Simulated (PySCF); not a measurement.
# One shape, several levels: C3H5BClF (SMILES CC1(Cl)CB1F)

Aim: a comparison of 6 runs (HF/STO-3G, HF/3-21G, HF/def2-SVP, HF/6-311+G**, CAM-B3LYP/6-31G*, M06-2X/6-311+G**) of C3H5BClF. Input form: a Python script.

Program for the calculation: PySCF 2.14.0.

### 1 The molecule

The species is C3H5BClF (11 atoms), meant as a singlet with charge 0. As SMILES, `CC1(Cl)CB1F`. Geometry: relaxed at PBE0-D4/def2-TZVP.

Bond lengths: C1–C2 1.498 Å, C2–Cl3 1.779 Å, C2–C4 1.574 Å, C2–B5 1.522 Å, C4–B5 1.514 Å, B5–F6 1.305 Å, C1–H7 1.091 Å, C1–H8 1.094 Å, C1–H9 1.093 Å, C4–H10 1.087 Å, C4–H11 1.088 Å. Some angles: C1–C2–Cl3 113.2°, C1–C2–C4 118.7°, C1–C2–B5 129.1°, Cl3–C2–C4 113.4°, Cl3–C2–B5 112.5°, C4–C2–B5 58.5°, C2–C4–B5 59.0°, C2–B5–C4 62.4°, C2–B5–F6 148.1°, C4–B5–F6 148.9°.

### 2 Energy and forces at HF/STO-3G (run 1)

File run.py:

```python
from pyscf import gto, scf

mol = gto.M(
    atom='''
C   -0.137800  -1.399900  -0.248400
C    0.209200   0.050100  -0.390500
Cl   1.561400   0.339700  -1.509500
C    0.268600   0.942900   0.904300
B   -0.683300   1.272500  -0.225700
F   -1.541300   2.098300  -0.759700
H   -0.434900  -1.824300  -1.208900
H    0.714400  -1.967300   0.135900
H   -0.973400  -1.520600   0.446200
H    1.164800   1.530600   1.084700
H   -0.082300   0.421100   1.792100
''',
    charge=0,
    max_memory=1860,
    spin=0,
    verbose=4,
    basis='sto-3g',
)

mf = scf.RHF(mol)
mf.conv_tol = 1e-10
mf.kernel()
if not mf.converged:
    mf = mf.newton().run(mf.mo_coeff, mf.mo_occ)

energy = mf.e_tot
print('E(%s) = %.9f' % ('HF', energy))
grad = mf.nuc_grad_method().kernel()
mf.analyze()
```

Launch:

```bash
$ OMP_NUM_THREADS=1 python run.py
```

Output:

```text
PySCF version 2.14.0

[... 83 lines left out ...]
One-electron Energy =                -1488.732630374197470
[... 7 lines left out ...]
MO #3   energy= -11.0758797380458  occ= 2
[... 5 lines left out ...]
MO #9   energy= -7.79308796955457  occ= 2
[... 5 lines left out ...]
MO #15  energy= -0.736108112676871 occ= 2
[... 5 lines left out ...]
MO #21  energy= -0.542397099890018 occ= 2
[... 5 lines left out ...]
MO #27  energy= -0.315541702982015 occ= 2
[... 5 lines left out ...]
MO #33  energy= 0.685731995920457  occ= 0
[... 5 lines left out ...]
MO #39  energy= 1.04408836176495   occ= 0
[... 53 lines left out ...]
Dipole moment(X, Y, Z, Debye): -1.92884, -0.24959,  1.68229
```

It took 2.4 s on 1 thread of Intel Xeon Platinum 8488C (Sapphire Rapids), shared host; peak memory 0.12 GiB.

### 3 Energy and forces at HF/3-21G (run 2)

File mol.xyz:

```xyz
11

C     -0.137800    -1.399900    -0.248400
C      0.209200     0.050100    -0.390500
Cl     1.561400     0.339700    -1.509500
C      0.268600     0.942900     0.904300
B     -0.683300     1.272500    -0.225700
F     -1.541300     2.098300    -0.759700
H     -0.434900    -1.824300    -1.208900
H      0.714400    -1.967300     0.135900
H     -0.973400    -1.520600     0.446200
H      1.164800     1.530600     1.084700
H     -0.082300     0.421100     1.792100
```

File input.py:

```python
# CC1(Cl)CB1F
import pyscf.grad
from pyscf import gto, scf

molecule = gto.M(
    atom='mol.xyz',
    max_memory=1860,
    verbose=3,
    basis='3-21g',
)

hf = scf.RHF(molecule)
hf.conv_tol = 1e-10
hf.kernel()
if not hf.converged:
    hf = hf.newton().run(hf.mo_coeff, hf.mo_occ)

energy = hf.e_tot
print('E = %.10f Eh' % energy)
grad = hf.Gradients().kernel()
hf.analyze()
```

Launch:

```bash
$ OMP_NUM_THREADS=1 python input.py
```

Output:

```text
converged SCF energy = -696.627746687768
[... 13 lines left out ...]
MO #4   energy= -11.1863194206899  occ= 2
[... 7 lines left out ...]
MO #12  energy= -1.17872559949866  occ= 2
[... 7 lines left out ...]
MO #20  energy= -0.631542531318689 occ= 2
[... 7 lines left out ...]
MO #28  energy= 0.106644457686687  occ= 0
[... 7 lines left out ...]
MO #36  energy= 0.372469140764316  occ= 0
[... 7 lines left out ...]
MO #44  energy= 0.805806041866007  occ= 0
[... 7 lines left out ...]
MO #52  energy= 1.13662737953201   occ= 0
[... 7 lines left out ...]
MO #60  energy= 1.40553591405662   occ= 0
[... 7 lines left out ...]
MO #68  energy= 4.17969356607874   occ= 0
[... 12 lines left out ...]
Dipole moment(X, Y, Z, Debye): -1.08744, -1.10207,  2.13097
```

Wall time 2.6 s (1 thread of Intel Xeon Platinum 8488C (Sapphire Rapids), shared host); peak memory 0.14 GiB.

### 4 Energy and gradient at HF/def2-SVP (run 3)

File calc.py:

```python
import pyscf.grad
from pyscf import gto

mol = gto.M(
    atom='''
C     -0.260404    -2.645428    -0.469408
C      0.395331     0.094675    -0.737938
Cl     2.950618     0.641940    -2.852542
C      0.507580     1.781823     1.708879
B     -1.291250     2.404676    -0.426511
F     -2.912635     3.965212    -1.435625
H     -0.821842    -3.447427    -2.284490
H      1.350020    -3.717658     0.256814
H     -1.839459    -2.873518     0.843196
H      2.201153     2.892415     2.049786
H     -0.155524     0.795764     3.386578
''',
    basis='def2-svp',
    unit='bohr',
    verbose=4,
    max_memory=1860,
)

mf = mol.RHF()
mf.conv_tol = 1e-10
mf.kernel()
if not mf.converged:
    mf = mf.newton().run(mf.mo_coeff, mf.mo_occ)

energy = mf.e_tot
print(f'total energy: {energy:.8f} hartree')
grad = mf.Gradients().kernel()
mf.analyze()
```

Launch:

```bash
$ OMP_NUM_THREADS=1 python calc.py
```

Output:

```text
PySCF version 2.14.0

[... 69 lines left out ...]
converged SCF energy = -699.810153522186
[... 28 lines left out ...]
MO #8   energy= -8.01877416891869  occ= 2
[... 14 lines left out ...]
MO #23  energy= -0.52352105367016  occ= 2
[... 14 lines left out ...]
MO #38  energy= 0.368963298367458  occ= 0
[... 14 lines left out ...]
MO #53  energy= 0.864674681624289  occ= 0
[... 14 lines left out ...]
MO #68  energy= 1.31055818713836   occ= 0
[... 14 lines left out ...]
MO #83  energy= 1.97051098640799   occ= 0
[... 14 lines left out ...]
MO #98  energy= 2.65745650361388   occ= 0
[... 14 lines left out ...]
MO #113 energy= 4.33410215894256   occ= 0
[... 127 lines left out ...]
Dipole moment(X, Y, Z, Debye): -0.75601, -1.10546,  1.75079
```

Run time: 12 s. Hardware: 1 thread of Intel Xeon Platinum 8488C (Sapphire Rapids), shared host; peak memory 0.27 GiB.

Runs 4 to 5 aren't shown in full; the table further down has their settings and results.

### 5 Energy and gradient at M06-2X/6-311+G(d,p) (run 6)

File geometry.xyz:

```xyz
11

C     -0.137800    -1.399900    -0.248400
C      0.209200     0.050100    -0.390500
Cl     1.561400     0.339700    -1.509500
C      0.268600     0.942900     0.904300
B     -0.683300     1.272500    -0.225700
F     -1.541300     2.098300    -0.759700
H     -0.434900    -1.824300    -1.208900
H      0.714400    -1.967300     0.135900
H     -0.973400    -1.520600     0.446200
H      1.164800     1.530600     1.084700
H     -0.082300     0.421100     1.792100
```

File calc.py:

```python
# CC1(Cl)CB1F
import pyscf.grad
from pyscf import gto, dft

mol = gto.M(
    atom='geometry.xyz',
    verbose=3,
    basis='6-311+g**',
    max_memory=1860,
)

calc0 = dft.RKS(mol)
calc0.xc = 'm06-2x'
calc0.grids.level = 5
calc0.conv_tol = 1e-10
calc0.kernel()
if not calc0.converged:
    calc0 = calc0.newton().run(calc0.mo_coeff, calc0.mo_occ)

energy = calc0.e_tot
print('E(%s) = %.9f' % ('M06-2X', energy))
grad = calc0.Gradients().kernel()
calc0.analyze()
```

Launch:

```bash
$ OMP_NUM_THREADS=1 python calc.py
```

Output:

```text
converged SCF energy = -702.195510696215
[... 19 lines left out ...]
MO #10  energy= -7.1261441995772   occ= 2
[... 19 lines left out ...]
MO #30  energy= 0.0225099270391266 occ= 0
[... 19 lines left out ...]
MO #50  energy= 0.20527803152214   occ= 0
[... 19 lines left out ...]
MO #70  energy= 0.523856533759317  occ= 0
[... 19 lines left out ...]
MO #90  energy= 0.999864532858492  occ= 0
[... 19 lines left out ...]
MO #110 energy= 1.64777063835791   occ= 0
[... 19 lines left out ...]
MO #130 energy= 2.40080777766976   occ= 0
[... 19 lines left out ...]
MO #150 energy= 3.84070581183477   occ= 0
[... 19 lines left out ...]
MO #170 energy= 216.060791842377   occ= 0
[... 12 lines left out ...]
Dipole moment(X, Y, Z, Debye): -0.75250, -1.08384,  1.74547
```

Wall time 2.4 min (1 thread of Intel Xeon Platinum 8488C (Sapphire Rapids), shared host); peak memory 2.2 GiB.

### 6 All runs side by side

```csv
run,level,integration grid,energy (Eh),dipole moment (D),HOMO energy (eV),LUMO energy (eV),wall time
1,HF/STO-3G,–,-692.127989,2.57,-8.59,6.28,2.4 s
2,HF/3-21G,–,-696.627747,2.63,-10.46,2.90,2.6 s
3,HF/def2-SVP,–,-699.810154,2.20,-10.38,2.88,12 s
4,HF/6-311+G**,–,-700.210159,2.38,-10.47,1.31,44 s
5,CAM-B3LYP/6-31G* (spherical functions),5,-702.098107,2.09,-8.43,0.33,74 s
6,M06-2X/6-311+G**,5,-702.195511,2.19,-8.57,-0.45,2.4 min
```

### 7 What came out

```
                       quantity          value
            run 6: total energy  -702.19551 Eh
           run 6: dipole moment         2.19 D
             run 6: HOMO energy       -8.57 eV
             run 6: LUMO energy       -0.45 eV
           run 6: HOMO–LUMO gap        8.13 eV
run 6: largest force on an atom     0.294 eV/Å
```

What this shows: The dipole moment (its size) runs from 2.09 D (CAM-B3LYP/6-31G*) to 2.63 D (HF/3-21G). The two ends differ in method and basis. The HOMO–LUMO gap runs from 8.13 eV (M06-2X/6-311+G**) to 14.87 eV (HF/STO-3G). Totals of different functionals can't be ranked against each other. In run 1 the basis is minimal, so the values are rough. All runs together took 4.7 min, the longest 2.4 min.
